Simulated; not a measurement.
# Al4Ga8N12 interface cell: levels of theory, part 2 of 2

Aim: for Al4Ga8N12 interface cell, compare levels of theory; the runs are relaxing cell and atoms and single point.

DFT PBEsol, scalar-relativistic, plane waves, PAW, and further levels as typed in the inputs. Earlier steps stand in the parts before.

## 3. Single point: PBE, mesh 4×3×1

It takes the final geometry of step 2.

input.yaml

```yaml
crystal:
  lattice:
    - [3.19, 0.0, 0.0]
    - [0.0, 5.19, 0.0]
    - [0.0, 0.0, 16.3001945322]
  atoms:
    - { symbol: Ga, position: [0.0, 0.0013348837, -0.0037117701] }
    - { symbol: "N", position: [0.0, 0.3799743316, -0.0045420807] }
    - { symbol: Ga, position: [0.5, 0.5014710565, 0.0523434847] }
    - { symbol: "N", position: [0.5, 0.8790654281, 0.0526941801] }
    - { symbol: Ga, position: [0.5, 0.0027196715, 0.1653466658] }
    - { symbol: "N", position: [0.5, 0.379311927, 0.1651873993] }
    - { symbol: Ga, position: [0.0, 0.5027541938, 0.2213338291] }
    - { symbol: "N", position: [0.0, 0.8793145166, 0.2214724208] }
    - { symbol: Ga, position: [0.0, 0.0027541938, 0.3342217265] }
    - { symbol: "N", position: [0.0, 0.3793145166, 0.3340831348] }
    - { symbol: Ga, position: [0.5, 0.5027196715, 0.3902088897] }
    - { symbol: "N", position: [0.5, 0.879311927, 0.3903681563] }
    - { symbol: Ga, position: [0.5, 0.0014710565, 0.5032120709] }
    - { symbol: "N", position: [0.5, 0.3790654281, 0.5028613755] }
    - { symbol: Ga, position: [0.0, 0.5013348837, 0.5592673257] }
    - { symbol: "N", position: [0.0, 0.8799743316, 0.5600976362] }
    - { symbol: Al, position: [0.0, -0.0027433434, 0.6699687672] }
    - { symbol: "N", position: [0.0, 0.3706232568, 0.6722532699] }
    - { symbol: Al, position: [0.5, 0.4967092896, 0.7236295623] }
    - { symbol: "N", position: [0.5, 0.8714647882, 0.7219668684] }
    - { symbol: Al, position: [0.5, -0.0032907104, 0.8319259933] }
    - { symbol: "N", position: [0.5, 0.3714647882, 0.8335886872] }
    - { symbol: Al, position: [0.0, 0.4972566566, 0.8855867884] }
    - { symbol: "N", position: [0.0, 0.8706232568, 0.8833022856] }
scf:
  occupations: { method: fixed }
  n_extra_bands: 4
output:
  eigenvalues: true
kpoints:
  mp_grid: { grid: [4, 3, 1] }
hamiltonian:
  xc: pbe
```

The run is started by

```sh
$ dft run input.yaml --threads 8 --pin off --max-ram 22528MiB --backend cpu --events-out ev --progress --plain --runs-dir out
```

The log of the run (excerpt; [...] marks lines left out):

```text
Warning: RAYON_NUM_THREADS=8 ignored (pool sized by the plan → 8); use --threads N
scf.n_extra_bands = 4 over 88 filled bands (N_el = 176.0): the run solves 92 bands
[...]
Pseudopotentials: kind: paw
Pseudopotential: Ga, paw, valence charge 13, recommended cutoff 420 eV (normal), Ga.paw
Pseudopotential: N, paw, valence charge 5, recommended cutoff 420 eV (normal), N.paw
Pseudopotential: Al, paw, valence charge 3, recommended cutoff 420 eV (normal), Al.paw
Functional definition: PBE
[...]
Crystal: 24 atoms, lattice volume = 269.868 Å³
Basis set: ecut = 420 eV, 5289 PW (Γ)
Bands: 92, of which v1, the nominal top of the filled ones, is band 88 counted from 1 (87 counted from 0)
Symmetry: 4 space group operations
Space group: Pmc21 (ITA 26), of the structure as read, at distance tolerance 6.5e-5 Å
k-points: 6 of 12 (time reversal used)
[...]
SCF iter   1: F=—  HF=-37040.002883 eV  |F-HF|=—  |Δ(HF+E_count)|=         —  Δρ=1.19e-3  dr2=1.31e-2  ethr=1.77e-3  ⟨swp⟩=5.0  Hψ=2178  notcnv=0  defer=6
[...]
SCF iter   8: F=-37040.002360 eV  HF=-37040.002360 eV  |F-HF|=1.13e-9  |Δ(HF+E_count)|=   5.80e-9  Δρ=1.84e-6  dr2=1.01e-8  ethr=5.68e-11  ⟨swp⟩=3.0  Hψ=1459  notcnv=0
[...]
SCF converged after 8 iterations
Free energy (F): -37040.002360 eV
[...]
E sigma→0 (E₀):  -37040.002360 eV
Fermi energy:    8.845463 eV
[...]
--- Band table (eV; the first three rows and the last of 6) ---
[...]
```

It took 0.9 s on 8 threads of AMD EPYC 9R45 (Zen 5), shared host; peak memory 0.94 GiB.

## 4. Single point: HSE06

It takes the final geometry of step 2. The density is read from an earlier step.

Edit input.yaml of step 3 so:

```diff
@@ -38,2 +38,8 @@
 hamiltonian:
-  xc: pbe
+  xc: hse06
+checkpoint:
+  read: start.run
+  write: ck
+  compress: false
+  write_wavefunctions: false
+  write_every: 100000
```

The run is started by

```sh
$ dft run input.yaml --threads 8 --pin off --max-ram 22528MiB --backend cpu --events-out ev --progress --plain --runs-dir out
```

The log of the run (excerpt; [...] marks lines left out):

```text
Warning: checkpoint.read: hamiltonian.xc differs: saved pbe, current hse06; the SCF iterates under this deck's functional from the saved state
Warning: RAYON_NUM_THREADS=8 ignored (pool sized by the plan → 8); use --threads N
scf.n_extra_bands = 4 over 88 filled bands (N_el = 176.0): the run solves 92 bands
[...]
[... 4 set-up lines as earlier in the session ...]
Functional definition: HSE06
[...]
davidson cushion auto → on  (no smearing: the cushion is to keep the highest requested band from converging to the state above it; pin scf.eigensolver.cushion to override)
Crystal: 24 atoms, lattice volume = 269.868 Å³
Basis set: ecut = 420 eV, 5289 PW (Γ)
[...]
hybrid outer 1: dexx = +1.051e-1 eV, tail = 3.13e-4 eV
[...]
Frozen-core exchange: fock
[...]
SCF iter   5: F=-37045.775239 eV  HF=-37045.775239 eV  |F-HF|=1.19e-8  |Δ(HF+E_count)|=   1.69e-8  Δρ=2.09e-6  dr2=3.30e-8  ethr=5.60e-11  ⟨swp⟩=3.8  Hψ=1552  notcnv=0
[...]
hybrid outer 2: dexx = +6.945e-6 eV, tail = 1.96e-7 eV, Δε = 4.21e-3 eV (about 1.17e-4 eV left of the loop's levels)
the search or the solves at the SCF's close seem to have found levels that the self-consistency loop had missed (the run counts 1). By its estimate they hold under 1e-12 electrons; where the run keeps them, the occupations were computed again with them
hybrid SCF converged: 2 outer / 12 inner (+2 warm-up), last move |dexx| = 6.95e-6 eV, tail = 1.96e-7 eV
Stability not checked: this state was not tested for a lower state beside it, because the functional holds exact exchange (a hybrid, or Hartree-Fock), whose exchange loop this test does not read (fock_operator; see scf.lower_state_search)
Free energy (F): -37045.775238 eV
Frozen-core exchange: fock
[...]
E sigma→0 (E₀):  -37045.775238 eV
Fermi energy:    7.987473 eV
[...]
--- Band table (eV; the first three rows and the last of 6) ---
[...]
```

Wall time 14 s (8 threads of AMD EPYC 9R45 (Zen 5), shared host); peak memory 3.4 GiB.

## 5. The runs side by side

What follows sums up all 2 parts.

```
step   level  k mesh  energy (eV)  gap on the mesh (eV)   time
   2  PBEsol   6×4×2   -36606.391                  2.25   21 s
   3     PBE   4×3×1   -37040.002                  2.30  0.9 s
   4   HSE06   4×3×1   -37045.775                  3.59   14 s
```

Totals of different systems or levels have different zeros; only balanced differences at one level mean anything.

What this shows: The rows set the runs side by side; convergence of the settings was not tested in this session.
